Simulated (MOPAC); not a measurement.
# PM6-D3H4X (COSMO dichloromethane) run of CrS2F2 (SMILES [F][Cr]([F])(=[S])=[S])

Aim: the vertical ionisation energy of CrS2F2 at PM6-D3H4X (COSMO dichloromethane), from 2 runs. 

Program for the calculation: MOPAC 23.2.5.

6 further runs of the same task are left out: 1 that didn't finish, 5 set aside as unsound or not needed.

### Step 1. The system as given

The species is CrS2F2 (5 atoms), meant as a singlet with charge 0. SMILES: `[F][Cr]([F])(=[S])=[S]`. Geometry: a GFN2-xTB relaxation, a rough one for these elements and not checked as a minimum.

Bond lengths: Cr1–S2 2.067 Å, Cr1–S3 2.068 Å, Cr1–F4 1.698 Å, Cr1–F5 1.699 Å. Angles: S2–Cr1–S3 105.3°, S2–Cr1–F4 106.0°, S2–Cr1–F5 105.8°, S3–Cr1–F4 106.1°, S3–Cr1–F5 105.9°, F4–Cr1–F5 126.2°.

### Step 2. A single-point energy at PM6-D3H4X (COSMO dichloromethane)

run.mop reads:

```
PM6-D3H4X PRECISE 1SCF EPS=8.93 THREADS=1 AUX(PRECISION=6)
CrF2S2 energy

Cr    0.000000  0    0.000000  0    0.000000  0   0   0   0
S     2.067081  1    0.000000  0    0.000000  0   1   0   0
S     2.067723  1  105.258230  1    0.000000  0   1   2   0
F     1.698437  1  106.032880  1 -112.136850  1   1   2   3
F     1.699150  1  126.168330  1  124.188070  1   1   4   2
```

Launch:

```sh
$ mopac run.mop
```

run.out:

```text
MOPAC v23.2.5
PM6-D3H4X CALCULATION RESULTS

 *  PM6-D3H4   - CORRECT DISPERSION AND HYDROGEN BOND TERMS USING THE D3H4 METHOD
 *  EPS=8.93   - USE COSMO IMPLICIT SOLVATION MODEL
 *  PRECISE    - TIGHTER CRITERIA TO BE USED
 *  1SCF       - DO 1 SCF AND THEN STOP
 *  THREADS=1  - MULTI-THREADING NOT USED
 *  AUX        - OUTPUT AUXILIARY INFORMATION
PM6-D3H4X PRECISE 1SCF EPS=8.93 THREADS=1 AUX(PRECISION=6)
 CrF2S2 energy

  ATOM    CHEMICAL      BOND LENGTH      BOND ANGLE     TWIST ANGLE
 NUMBER    SYMBOL       (ANGSTROMS)      (DEGREES)       (DEGREES)
   (I)                     NA:I           NB:NA:I       NC:NB:NA:I       NA    NB    NC
     1      Cr          0.00000000       0.0000000       0.0000000        0     0     0
     2       S          2.06708100  *    0.0000000       0.0000000        1     0     0
     3       S          2.06772300  *  105.2582300  *    0.0000000        1     2     0
     4       F          1.69843700  *  106.0328800  * -112.1368500  *     1     2     3
     5       F          1.69915000  *  126.1683300  *  124.1880700  *     1     4     2

          CARTESIAN COORDINATES

    NO.       ATOM           X           Y           Z

     1        Cr          0.0000      0.0000      0.0000
     2         S          2.0671      0.0000      0.0000
     3         S         -0.5442      1.9948      0.0000
     4         F         -0.4691     -0.6151      1.5120
     5         F         -0.4638     -0.6076     -1.5175

           Empirical Formula: Cr S2 F2  =     5 atoms

      MOLECULAR POINT GROUP   :   C2v

      RHF CALCULATION, NO. OF DOUBLY OCCUPIED LEVELS = 16

 -------------------------------------------------------------------------------
 PM6-D3H4X PRECISE 1SCF EPS=8.93 THREADS=1 AUX(PRECISION=6)
 CrF2S2 energy

     1SCF WAS SPECIFIED, SO BFGS WAS NOT USED
     SCF FIELD WAS ACHIEVED

                              PM6-D3H4X CALCULATION

          FINAL HEAT OF FORMATION =       -131.37093 KCAL/MOL =    -549.65596 KJ/MOL
          VAN DER WAALS AREA      =        130.80 SQUARE ANGSTROMS

          DIELECTRIC ENERGY       =         -0.27962 EV
          COSMO AREA              =        130.80 SQUARE ANGSTROMS
          COSMO VOLUME            =        123.81 CUBIC ANGSTROMS

          IONIZATION POTENTIAL    =          8.813118 EV
          HOMO LUMO ENERGIES (EV) =         -8.813 -2.061
          NO. OF FILLED LEVELS    =         16
          MOLECULAR WEIGHT        =        154.1128         POINT GROUP:  C2v

          MOLECULAR DIMENSIONS (Angstroms)

            Atom       Atom       Distance
            S     3    S     2     3.28602
            F     4    F     5     3.02953
            F     4    S     2     2.02386

          SCF CALCULATIONS        =          2

          WALL-CLOCK TIME         =      0.020 SECONDS
          COMPUTATION TIME        =      0.016 SECONDS

  ATOM    CHEMICAL      BOND LENGTH      BOND ANGLE     TWIST ANGLE
 NUMBER    SYMBOL       (ANGSTROMS)      (DEGREES)       (DEGREES)
   (I)                     NA:I           NB:NA:I       NC:NB:NA:I       NA    NB    NC
     1      Cr          0.00000000       0.0000000       0.0000000        0     0     0
     2       S          2.06708100  *    0.0000000       0.0000000        1     0     0
     3       S          2.06772300  *  105.2582300  *    0.0000000        1     2     0
     4       F          1.69843700  *  106.0328800  * -112.1368500  *     1     2     3
     5       F          1.69915000  *  126.1683300  *  124.1880700  *     1     4     2

                             CARTESIAN COORDINATES

   1   Cr        0.000000000     0.000000000     0.000000000
   2    S        2.067081000     0.000000000     0.000000000
   3    S       -0.544162237     1.994834796     0.000000000
   4    F       -0.469089522    -0.615111125     1.512045491
   5    F       -0.463839752    -0.607644192    -1.517475516

           Empirical Formula: Cr S2 F2  =     5 atoms

      MOLECULAR POINT GROUP   :   C2v

                  EIGENVALUES
 -40.68897 -40.25441 -27.55366 -27.39713 -17.12047 -16.84208 -16.66412 -15.64321
 -15.37559 -14.41390 -11.74066 -11.09582 -10.58585 -10.21544  -9.70970  -8.81312
  -2.06068  -1.73334  -1.31488  -0.63573  -0.17293   1.48618   1.57293   1.61721
   1.65297   1.70385   1.80494   1.93566   1.93981   1.94579   1.96087   2.92105
   6.87577   7.00556   7.18376

              NET ATOMIC CHARGES AND DIPOLE CONTRIBUTIONS

  ATOM NO.   TYPE          CHARGE      No. of ELECS.   s-Pop       p-Pop       d-Pop
    1         Cr           1.491549        4.5085     0.25302     0.18515     4.07028
    2          S          -0.412135        6.4121     1.95975     4.32004     0.13235
    3          S          -0.412913        6.4129     1.95981     4.32086     0.13224
    4          F          -0.332839        7.3328     1.94460     5.38824
    5          F          -0.333662        7.3337     1.94468     5.38899
 DIPOLE           X         Y         Z       TOTAL
 POINT-CHG.    -1.519    -1.999     0.015     2.511
 HYBRID         1.025     1.341    -0.003     1.688
 SUM           -0.495    -0.658     0.012     0.823

          ATOMIC ORBITAL ELECTRON POPULATIONS

     Atom    s        px        py        pz      x^2-y^2     xz        z^2       yz        xy
    1 Cr   0.25302   0.06086   0.05942   0.06488   0.99439   0.77671   0.63008   0.73018   0.93893
    2  S   1.95975   1.37055   1.46655   1.48294   0.03480   0.04639   0.01100   0.00047   0.03969
    3  S   1.95981   1.40675   1.43076   1.48336   0.03207   0.00260   0.01097   0.04424   0.04235
    4  F   1.94460   1.84978   1.83390   1.70456
    5  F   1.94468   1.85074   1.83516   1.70308

 *                    *
 * JOB ENDED NORMALLY *
 *                    *

 TOTAL JOB TIME:             0.03 SECONDS

 == MOPAC DONE ==
```

It took 0.04 s on 1 thread of Intel Xeon 6975P-C (Granite Rapids), shared host.

### Step 3. The doublet cation, same level

input.mop reads:

```
1SCF CHARGE=1 PRECISE DOUBLET UHF EPS=8.93 PM6-D3H4X AUX(PRECISION=6) THREADS=1
CrF2S2 charge 1

Cr    0.000000  0    0.000000  0    0.000000  0   0   0   0
S     2.067081  1    0.000000  0    0.000000  0   1   0   0
S     2.067723  1  105.258230  1    0.000000  0   1   2   0
F     1.698437  1  106.032880  1 -112.136850  1   1   2   3
F     1.699150  1  126.168330  1  124.188070  1   1   4   2
```

Launch:

```sh
$ mopac input.mop
```

input.out:

```text
MOPAC v23.2.5
PM6-D3H4X CALCULATION RESULTS

 *  PM6-D3H4   - CORRECT DISPERSION AND HYDROGEN BOND TERMS USING THE D3H4 METHOD
 *  DOUBLET    - SPIN STATE DEFINED AS A DOUBLET
 *  UHF        - UNRESTRICTED HARTREE-FOCK CALCULATION
 *
 *
 *
 *                 CHARGE ON SYSTEM = +1
 *
 *
 *
 *  EPS=8.93   - USE COSMO IMPLICIT SOLVATION MODEL
 *  PRECISE    - TIGHTER CRITERIA TO BE USED
 *  1SCF       - DO 1 SCF AND THEN STOP
 *  THREADS=1  - MULTI-THREADING NOT USED
 *  AUX        - OUTPUT AUXILIARY INFORMATION
1SCF CHARGE=1 PRECISE DOUBLET UHF EPS=8.93 PM6-D3H4X AUX(PRECISION=6) THREADS=1
 CrF2S2 charge 1

  ATOM    CHEMICAL      BOND LENGTH      BOND ANGLE     TWIST ANGLE
 NUMBER    SYMBOL       (ANGSTROMS)      (DEGREES)       (DEGREES)
   (I)                     NA:I           NB:NA:I       NC:NB:NA:I       NA    NB    NC
     1      Cr          0.00000000       0.0000000       0.0000000        0     0     0
     2       S          2.06708100  *    0.0000000       0.0000000        1     0     0
     3       S          2.06772300  *  105.2582300  *    0.0000000        1     2     0
     4       F          1.69843700  *  106.0328800  * -112.1368500  *     1     2     3
     5       F          1.69915000  *  126.1683300  *  124.1880700  *     1     4     2

          CARTESIAN COORDINATES

    NO.       ATOM           X           Y           Z

     1        Cr          0.0000      0.0000      0.0000
     2         S          2.0671      0.0000      0.0000
     3         S         -0.5442      1.9948      0.0000
     4         F         -0.4691     -0.6151      1.5120
     5         F         -0.4638     -0.6076     -1.5175

           Empirical Formula: Cr S2 F2  =     5 atoms

      MOLECULAR POINT GROUP   :   C2v

 DOUBLET STATE CALCULATION

          UHF CALCULATION, NO. OF ALPHA ELECTRONS =   16
                           NO. OF BETA  ELECTRONS =   15

 -------------------------------------------------------------------------------
 1SCF CHARGE=1 PRECISE DOUBLET UHF EPS=8.93 PM6-D3H4X AUX(PRECISION=6) THREADS=1
 CrF2S2 charge 1

     1SCF WAS SPECIFIED, SO BFGS WAS NOT USED
     SCF FIELD WAS ACHIEVED

                              PM6-D3H4X CALCULATION

          FINAL HEAT OF FORMATION =          8.71342 KCAL/MOL =      36.45696 KJ/MOL
          VAN DER WAALS AREA      =        130.80 SQUARE ANGSTROMS

          DIELECTRIC ENERGY       =         -2.42473 EV
          COSMO AREA              =        130.80 SQUARE ANGSTROMS
          COSMO VOLUME            =        123.81 CUBIC ANGSTROMS

          IONIZATION POTENTIAL    =         10.318019 EV
          ALPHA SOMO LUMO (EV)    =        -10.736 -2.693
          BETA  SOMO LUMO (EV)    =        -10.318 -3.470
          NO. OF ALPHA ELECTRONS  =         16
          NO. OF BETA  ELECTRONS  =         15
          MOLECULAR WEIGHT        =        154.1128         POINT GROUP:  C2v

          MOLECULAR DIMENSIONS (Angstroms)

            Atom       Atom       Distance
            S     3    S     2     3.28602
            F     4    F     5     3.02953
            F     4    S     2     2.02386

          SCF CALCULATIONS        =          2

          WALL-CLOCK TIME         =      0.043 SECONDS
          COMPUTATION TIME        =      0.042 SECONDS

  ATOM    CHEMICAL      BOND LENGTH      BOND ANGLE     TWIST ANGLE
 NUMBER    SYMBOL       (ANGSTROMS)      (DEGREES)       (DEGREES)
   (I)                     NA:I           NB:NA:I       NC:NB:NA:I       NA    NB    NC
     1      Cr          0.00000000       0.0000000       0.0000000        0     0     0
     2       S          2.06708100  *    0.0000000       0.0000000        1     0     0
     3       S          2.06772300  *  105.2582300  *    0.0000000        1     2     0
     4       F          1.69843700  *  106.0328800  * -112.1368500  *     1     2     3
     5       F          1.69915000  *  126.1683300  *  124.1880700  *     1     4     2

                             CARTESIAN COORDINATES

   1   Cr        0.000000000     0.000000000     0.000000000
   2    S        2.067081000     0.000000000     0.000000000
   3    S       -0.544162237     1.994834796     0.000000000
   4    F       -0.469089522    -0.615111125     1.512045491
   5    F       -0.463839752    -0.607644192    -1.517475516

           Empirical Formula: Cr S2 F2  =     5 atoms

      MOLECULAR POINT GROUP   :   C2v

          ALPHA EIGENVALUES
 -41.28298 -40.86664 -29.16512 -29.01735 -17.73194 -17.41120 -17.27605 -16.22942
 -16.00321 -15.08419 -12.88585 -12.04956 -11.83831 -11.26883 -11.11674 -10.73644
  -2.69274  -2.23335  -2.12879  -1.19944  -0.81866   0.21480   0.25569   0.42150
   0.49013   0.49755   0.50490   0.55696   0.65616   0.65812   0.66709   1.80341
   5.88775   6.12234   6.33007

           BETA EIGENVALUES
 -41.41786 -41.00064 -24.06144 -23.75538 -17.80053 -17.72546 -17.44254 -16.29338
 -16.21654 -14.98950 -12.85354 -11.79799 -11.25166 -11.15756 -10.31802  -3.47003
  -2.80516  -2.52920  -2.08758  -1.66513  -1.03620  -0.45234  -0.41440  -0.06843
   0.09057   0.34277   0.50165   0.51767   0.54327   0.55377   0.63105   1.47247
   5.57364   5.85065   6.14199

              NET ATOMIC CHARGES AND DIPOLE CONTRIBUTIONS

  ATOM NO.   TYPE          CHARGE      No. of ELECS.   s-Pop       p-Pop       d-Pop
    1         Cr           1.254876        4.7451     0.28112     0.19823     4.26577
    2          S           0.198645        5.8014     1.95058     3.67735     0.17343
    3          S           0.202993        5.7970     1.95056     3.67306     0.17338
    4          F          -0.327529        7.3275     1.94502     5.38251
    5          F          -0.328985        7.3290     1.94509     5.38389
 DIPOLE           X         Y         Z       TOTAL
 POINT-CHG.     1.943     2.604     0.022     3.249
 HYBRID         0.585     0.756    -0.002     0.956
 SUM            2.528     3.359     0.020     4.204

          ATOMIC ORBITAL ELECTRON POPULATIONS

     Atom    s        px        py        pz      x^2-y^2     xz        z^2       yz        xy
    1 Cr   0.28112   0.06404   0.06372   0.07048   0.97495   0.81463   0.63003   0.76474   1.08142
    2  S   1.95058   1.30710   0.95993   1.41032   0.04918   0.07948   0.01368   0.00101   0.03007
    3  S   1.95056   1.01723   1.24841   1.40741   0.03724   0.00943   0.01363   0.07120   0.04188
    4  F   1.94502   1.84701   1.83267   1.70284
    5  F   1.94509   1.84825   1.83427   1.70138

                    (SZ)    =    0.500000
                    (S**2)  =    1.247017

          ATOMIC ORBITAL SPIN POPULATIONS

    Atom   Total    s     px     py     pz   x^2-y^2  xz     z^2    yz     xy
         Atomic
    1 Cr -1.0837 -0.033 -0.004 -0.005 -0.008 -0.166 -0.212 -0.051 -0.170 -0.436
    2  S  1.0873  0.009  0.145  0.713  0.277 -0.010 -0.046 -0.003 -0.000  0.002
    3  S  1.0920  0.009  0.617  0.243  0.281 -0.003 -0.005 -0.003 -0.042 -0.006
    4  F -0.0479 -0.001 -0.019 -0.012 -0.016
    5  F -0.0477 -0.001 -0.019 -0.012 -0.015

 *                    *
 * JOB ENDED NORMALLY *
 *                    *

 TOTAL JOB TIME:             0.05 SECONDS

 == MOPAC DONE ==
```

Wall time 0.08 s (1 thread of Intel Xeon 6975P-C (Granite Rapids), shared host).

### Step 4. What came out

At PM6-D3H4X (COSMO dichloromethane):

| quantity | value |
| --- | --- |
| singlet CrS2F2: dipole moment | 0.82 D |
| singlet CrS2F2: HOMO energy | -8.81 eV |
| singlet CrS2F2: LUMO energy | -2.06 eV |
| singlet CrS2F2: HOMO–LUMO gap | 6.75 eV |
| singlet CrS2F2: heat of formation | -131.4 kcal/mol |
| doublet cation: HOMO energy (over α and β) | -10.32 eV |
| doublet cation: LUMO energy (over α and β) | -3.47 eV |
| doublet cation: heat of formation | 8.7 kcal/mol |
| doublet cation: ⟨S²⟩ | 1.247 |
| vertical ionisation energy (to the doublet cation) | 6.075 eV |

In words: Removing an electron at fixed nuclei costs 6.07 eV (586 kJ/mol). The continuum is in equilibrium with both charges, so this lies below a true vertical value in solution, where the slow polarisation stays frozen. ⟨S²⟩ (doublet cation) is 1.25 where a pure doublet has 0.75: the reference is spin-contaminated.
